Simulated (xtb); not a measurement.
# A workflow on C2H5GaS (SMILES [CH3][Ga]1[CH2][S]1)

Wanted: an optimisation with harmonic vibrations (singlet C2H5GaS, GFN2-xTB), then an optimisation with harmonic vibrations (singlet C2H4GaS−, GFN2-xTB), then an optimisation with harmonic vibrations (singlet C2H4GaS−, GFN2-xTB) of C2H5GaS and its partners. 

The calculation is run with xtb 6.7.1 later snapshot.

1 further run of the same task is left out (set aside as unsound or not needed).

### 1 The system as given

The species is C2H5GaS (9 atoms), meant as a singlet with charge 0. As SMILES, `[CH3][Ga]1[CH2][S]1`. Geometry: relaxed at PBE0-D4/def2-TZVP. The run starts from this shape.

Bond lengths: C1–Ga2 1.935 Å, Ga2–C3 1.932 Å, Ga2–S4 2.176 Å, C3–S4 1.887 Å, C1–H5 1.091 Å, C1–H6 1.089 Å, C1–H7 1.091 Å, C3–H8 1.086 Å, C3–H9 1.086 Å. Some angles: C1–Ga2–C3 163.4°, C1–Ga2–S4 142.3°, C3–Ga2–S4 54.3°, Ga2–C3–S4 69.4°, Ga2–S4–C3 56.2°, Ga2–C1–H5 109.0°, Ga2–C1–H6 111.5°, Ga2–C1–H7 109.1°, Ga2–C3–H8 120.6°, Ga2–C3–H9 120.6°.

### 2 An optimisation with harmonic vibrations at GFN2-xTB (run 1)

mol.xyz

```xyz
9

C     -0.78660000     1.66430000     0.30530000
Ga    -0.08250000    -0.11160000    -0.00330000
C      1.10100000    -1.60070000    -0.34060000
S     -0.68180000    -2.19630000    -0.17180000
H     -1.26980000     1.69080000     1.28320000
H     -0.00040000     2.41730000     0.26960000
H     -1.53830000     1.88730000    -0.45330000
H      1.50970000    -1.76930000    -1.33260000
H      1.74870000    -1.98180000     0.44350000
```

The run is started by

```sh
$ xtb mol.xyz -c 0 --gfn 2 --ohess > out.txt
```

Standard output:

```text
* xtb version 6.7.1
[...]
          :  # basis functions                  33          :
[...]
          :  # electrons                        22          :
[...]
          :  Hamiltonian                  GFN2-xTB          :
[...]
          :  net charge                          0          :
          :  unpaired electrons                  0          :
[...]
   *** convergence criteria satisfied after 13 iterations ***
[...]
   *** GEOMETRY OPTIMIZATION CONVERGED AFTER 7 ITERATIONS ***
[...]
   *** convergence criteria satisfied after 3 iterations ***
[...]
         ::                     SUMMARY                     ::
         :::::::::::::::::::::::::::::::::::::::::::::::::::::
         :: total energy             -11.213903111468 Eh    ::
         :: gradient norm              0.000371385526 Eh/a0 ::
         :: HOMO-LUMO gap              2.347275638496 eV    ::
         ::.................................................::
         :: SCC energy               -11.316279139136 Eh    ::
         :: -> isotropic ES            0.018247668701 Eh    ::
         :: -> anisotropic ES         -0.001421903621 Eh    ::
         :: -> anisotropic XC          0.007196024593 Eh    ::
         :: -> dispersion             -0.004556094634 Eh    ::
         :: repulsion energy           0.102376027668 Eh    ::
         :: add. restraining           0.000000000000 Eh    ::
         :: total charge              -0.000000000000 e     ::
         :::::::::::::::::::::::::::::::::::::::::::::::::::::
[...]
          | TOTAL ENERGY              -11.213903111467 Eh   |
          | TOTAL ENTHALPY            -11.148066813257 Eh   |
          | TOTAL FREE ENERGY         -11.185511347435 Eh   |
          | GRADIENT NORM               0.000371413272 Eh/α |
[...]
```

Standard error:

```text
normal termination of xtb
```

It also wrote vibspectrum:

```text
$vibrational spectrum
#  mode     symmetry     wave number   IR intensity    selection rules
#                         cm**(-1)      (km*mol⁻¹)        IR
     1                      -0.00         0.00000          -
     2                      -0.00         0.00000          -
     3                      -0.00         0.00000          -
     4                       0.00         0.00000          -
     5                       0.00         0.00000          -
     6                       0.00         0.00000          -
     7        a            -53.11         0.11924         YES
     8        a             90.19         5.44987         YES
     9        a             98.45         1.45927         YES
    10        a            343.07        26.42320         YES
    11        a            443.67        20.43306         YES
    12        a            485.93        28.11625         YES
    13        a            487.28        56.12286         YES
    14        a            606.75        33.87015         YES
    15        a            643.05        56.61940         YES
    16        a            651.23        78.66626         YES
    17        a            872.75         3.86843         YES
    18        a            927.35         4.48248         YES
    19        a           1217.71        13.57399         YES
    20        a           1358.46         6.25243         YES
    21        a           1406.73         2.42283         YES
    22        a           1410.65         2.64828         YES
    23        a           2945.86         0.24392         YES
    24        a           2953.19        13.50840         YES
    25        a           2956.96         9.40779         YES
    26        a           2967.42         9.17106         YES
    27        a           2981.49        12.71450         YES
$end
```

It also wrote xtbopt.xyz:

```text
9
 energy: -11.213903111468 gnorm: 0.000371385526 xtb: 6.7.1
C           -0.82893921669157        1.74048388779405        0.32061246436637
Ga          -0.16018178476073       -0.16440317997731        0.00118659014382
C            1.19399057720340       -1.58556058395711       -0.35094016393544
S           -0.66630520834610       -2.28902606728141       -0.18690279458132
H           -1.30049345817880        1.78737872778759        1.30476486690310
H           -0.00692636094573        2.45450304493999        0.27301968995359
H           -1.57297356232444        1.98397198266619       -0.44116823616151
H            1.55293799582936       -1.85741876034236       -1.34221781010532
H            1.78889101821461       -2.06992905162961        0.42164539341671
```

Run time: 0.26 s. Hardware: 1 thread of Arm Neoverse V1, shared host.

### 3 C2H4GaS−: an optimisation with harmonic vibrations at GFN2-xTB (run 2)

geom.xyz

```xyz
8

C     -0.786600     1.664300     0.305300
Ga    -0.082500    -0.111600    -0.003300
C      1.101000    -1.600700    -0.340600
S     -0.681800    -2.196300    -0.171800
H     -0.000400     2.417300     0.269600
H     -1.538300     1.887300    -0.453300
H      1.509700    -1.769300    -1.332600
H      1.748700    -1.981800     0.443500
```

The run is started by

```sh
$ xtb geom.xyz -c -1 --ohess > xtb.out
```

Standard output:

```text
* xtb version 6.7.1
[...]
          :  # basis functions                  32          :
[...]
          :  # electrons                        22          :
[...]
          :  Hamiltonian                  GFN2-xTB          :
[...]
          :  net charge                         -1          :
          :  unpaired electrons                  0          :
[...]
   *** convergence criteria satisfied after 13 iterations ***
[...]
   *** GEOMETRY OPTIMIZATION CONVERGED AFTER 15 ITERATIONS ***
[...]
   *** convergence criteria satisfied after 3 iterations ***
[...]
         ::                     SUMMARY                     ::
         :::::::::::::::::::::::::::::::::::::::::::::::::::::
         :: total energy             -10.893260933650 Eh    ::
         :: gradient norm              0.000607672023 Eh/a0 ::
         :: HOMO-LUMO gap              2.974055410387 eV    ::
         ::.................................................::
         :: SCC energy               -10.972867029200 Eh    ::
         :: -> isotropic ES            0.108237253878 Eh    ::
         :: -> anisotropic ES          0.002985189249 Eh    ::
         :: -> anisotropic XC          0.005678442887 Eh    ::
         :: -> dispersion             -0.005091418062 Eh    ::
         :: repulsion energy           0.079606095551 Eh    ::
         :: add. restraining           0.000000000000 Eh    ::
         :: total charge              -1.000000000000 e     ::
         :::::::::::::::::::::::::::::::::::::::::::::::::::::
[...]
          | TOTAL ENERGY              -10.893260933641 Eh   |
          | TOTAL ENTHALPY            -10.839837480041 Eh   |
          | TOTAL FREE ENERGY         -10.878524793618 Eh   |
          | GRADIENT NORM               0.000607443114 Eh/α |
[...]
```

Standard error:

```text
normal termination of xtb
```

It also wrote vibspectrum:

```text
$vibrational spectrum
#  mode     symmetry     wave number   IR intensity    selection rules
#                         cm**(-1)      (km*mol⁻¹)        IR
     1                      -0.00         0.00000          -
     2                      -0.00         0.00000          -
     3                       0.00         0.00000          -
     4                       0.00         0.00000          -
     5                       0.00         0.00000          -
     6                       0.00         0.00000          -
     7        a             74.99        25.17808         YES
     8        a            101.57        11.15010         YES
     9        a            141.06        12.41141         YES
    10        a            302.65        75.80924         YES
    11        a            426.98        30.54203         YES
    12        a            441.07        26.09715         YES
    13        a            571.96        34.56501         YES
    14        a            617.85        49.97835         YES
    15        a            789.28        46.89481         YES
    16        a            791.91        60.75928         YES
    17        a            940.39         3.64919         YES
    18        a            988.69        10.47708         YES
    19        a           1423.93        45.45808         YES
    20        a           1427.84        10.24375         YES
    21        a           2690.91       177.11424         YES
    22        a           2705.38       249.53677         YES
    23        a           2843.35       107.38664         YES
    24        a           2873.71       108.04946         YES
$end
```

It took 0.24 s on 1 thread of Arm Neoverse V1, shared host.

### 4 C2H4GaS−: an optimisation with harmonic vibrations at GFN2-xTB (run 3)

input.xyz

```xyz
8
C2H4GaS
C     -0.78660000     1.66430000     0.30530000
Ga    -0.08250000    -0.11160000    -0.00330000
C      1.10100000    -1.60070000    -0.34060000
S     -0.68180000    -2.19630000    -0.17180000
H     -1.26980000     1.69080000     1.28320000
H     -0.00040000     2.41730000     0.26960000
H     -1.53830000     1.88730000    -0.45330000
H      1.74870000    -1.98180000     0.44350000
```

The run is started by

```sh
$ xtb input.xyz --gfn 2 --ohess --chrg -1 | tee out.txt
```

Standard output:

```text
* xtb version 6.7.1
[...]
          :  # basis functions                  32          :
[...]
          :  # electrons                        22          :
[...]
          :  Hamiltonian                  GFN2-xTB          :
[...]
          :  net charge                         -1          :
          :  unpaired electrons                  0          :
[...]
   *** convergence criteria satisfied after 14 iterations ***
[...]
   *** GEOMETRY OPTIMIZATION CONVERGED AFTER 34 ITERATIONS ***
[...]
   *** convergence criteria satisfied after 3 iterations ***
[...]
         ::                     SUMMARY                     ::
         :::::::::::::::::::::::::::::::::::::::::::::::::::::
         :: total energy             -10.887836009420 Eh    ::
         :: gradient norm              0.000702961470 Eh/a0 ::
         :: HOMO-LUMO gap              1.174108423507 eV    ::
         ::.................................................::
         :: SCC energy               -10.966239007109 Eh    ::
         :: -> isotropic ES            0.113006029309 Eh    ::
         :: -> anisotropic ES          0.001453095949 Eh    ::
         :: -> anisotropic XC          0.004601730348 Eh    ::
         :: -> dispersion             -0.005344468220 Eh    ::
         :: repulsion energy           0.078402997690 Eh    ::
         :: add. restraining           0.000000000000 Eh    ::
         :: total charge              -1.000000000000 e     ::
         :::::::::::::::::::::::::::::::::::::::::::::::::::::
[...]
          | TOTAL ENERGY              -10.887836009426 Eh   |
          | TOTAL ENTHALPY            -10.834026901037 Eh   |
          | TOTAL FREE ENERGY         -10.874672105287 Eh   |
          | GRADIENT NORM               0.000702814493 Eh/α |
[...]
```

Standard error:

```text
normal termination of xtb
```

It also wrote vibspectrum:

```text
$vibrational spectrum
#  mode     symmetry     wave number   IR intensity    selection rules
#                         cm**(-1)      (km*mol⁻¹)        IR
     1                      -0.00         0.00000          -
     2                      -0.00         0.00000          -
     3                      -0.00         0.00000          -
     4                       0.00         0.00000          -
     5                       0.00         0.00000          -
     6                       0.00         0.00000          -
     7        a             43.88         2.19915         YES
     8        a             88.95         0.38668         YES
     9        a            112.31         2.88471         YES
    10        a            123.06         5.79875         YES
    11        a            353.50        95.62224         YES
    12        a            433.39        38.52888         YES
    13        a            443.82        18.36184         YES
    14        a            507.82        13.20098         YES
    15        a            640.57        59.14269         YES
    16        a            774.15       150.92717         YES
    17        a           1118.32        10.14054         YES
    18        a           1255.00        59.58258         YES
    19        a           1494.47         3.26360         YES
    20        a           1496.52         1.92868         YES
    21        a           2510.53       278.63135         YES
    22        a           2855.21       164.26107         YES
    23        a           2884.91        77.73210         YES
    24        a           2893.21        33.52223         YES
$end
```

Wall time 0.32 s (1 thread of Arm Neoverse V1, shared host).

### 5 Outcome

| quantity | value |
| --- | --- |
| run 1, GFN2-xTB: total energy at the end | -11.21390 Eh |
| run 1, GFN2-xTB: dipole moment | 5.26 D |
| run 1, GFN2-xTB: HOMO energy | -9.84 eV |
| run 1, GFN2-xTB: LUMO energy | -7.49 eV |
| run 1, GFN2-xTB: HOMO–LUMO gap | 2.35 eV |
| run 1, GFN2-xTB: dispersion energy | -11.96 kJ/mol |
| run 1, GFN2-xTB: mean polarisability (D4 model) | 78.6 bohr³ |
| run 1, GFN2-xTB: lowest harmonic wavenumber | 53i cm⁻¹ (imaginary) |
| run 1, GFN2-xTB: highest harmonic wavenumber | 2981 cm⁻¹ |
| C2H4GaS−, run 2: total energy at the end | -10.89326 Eh |
| C2H4GaS−, run 2: HOMO energy | -4.73 eV |
| C2H4GaS−, run 2: LUMO energy | -1.76 eV |
| C2H4GaS−, run 2: HOMO–LUMO gap | 2.97 eV |
| C2H4GaS−, run 2: dispersion energy | -13.37 kJ/mol |
| C2H4GaS−, run 2: mean polarisability (D4 model) | 82.8 bohr³ |
| C2H4GaS−, run 2: lowest harmonic wavenumber | 75 cm⁻¹ |
| C2H4GaS−, run 2: highest harmonic wavenumber | 2874 cm⁻¹ |
| C2H4GaS−, run 2: zero-point energy | 120.5 kJ/mol |
| C2H4GaS−, run 3: total energy at the end | -10.88784 Eh |
| C2H4GaS−, run 3: HOMO energy | -3.54 eV |
| C2H4GaS−, run 3: LUMO energy | -2.36 eV |
| C2H4GaS−, run 3: HOMO–LUMO gap | 1.17 eV |
| C2H4GaS−, run 3: dispersion energy | -14.03 kJ/mol |
| C2H4GaS−, run 3: mean polarisability (D4 model) | 83.0 bohr³ |
| C2H4GaS−, run 3: lowest harmonic wavenumber | 44 cm⁻¹ |
| C2H4GaS−, run 3: highest harmonic wavenumber | 2893 cm⁻¹ |

**Reading.** 1 mode is imaginary (lowest 53i cm⁻¹): a first-order saddle point. All 18 modes (C2H4GaS−, run 2) are real, so the shape is a minimum at this level. Mulliken charges (C2H4GaS−, run 2) run from -0.54 on S4 to -0.01 on H6. All 18 modes (C2H4GaS−, run 3) are real, so the shape is a minimum at this level. Mulliken charges (C2H4GaS−, run 3) run from -0.59 on S4 to -0.01 on H7.
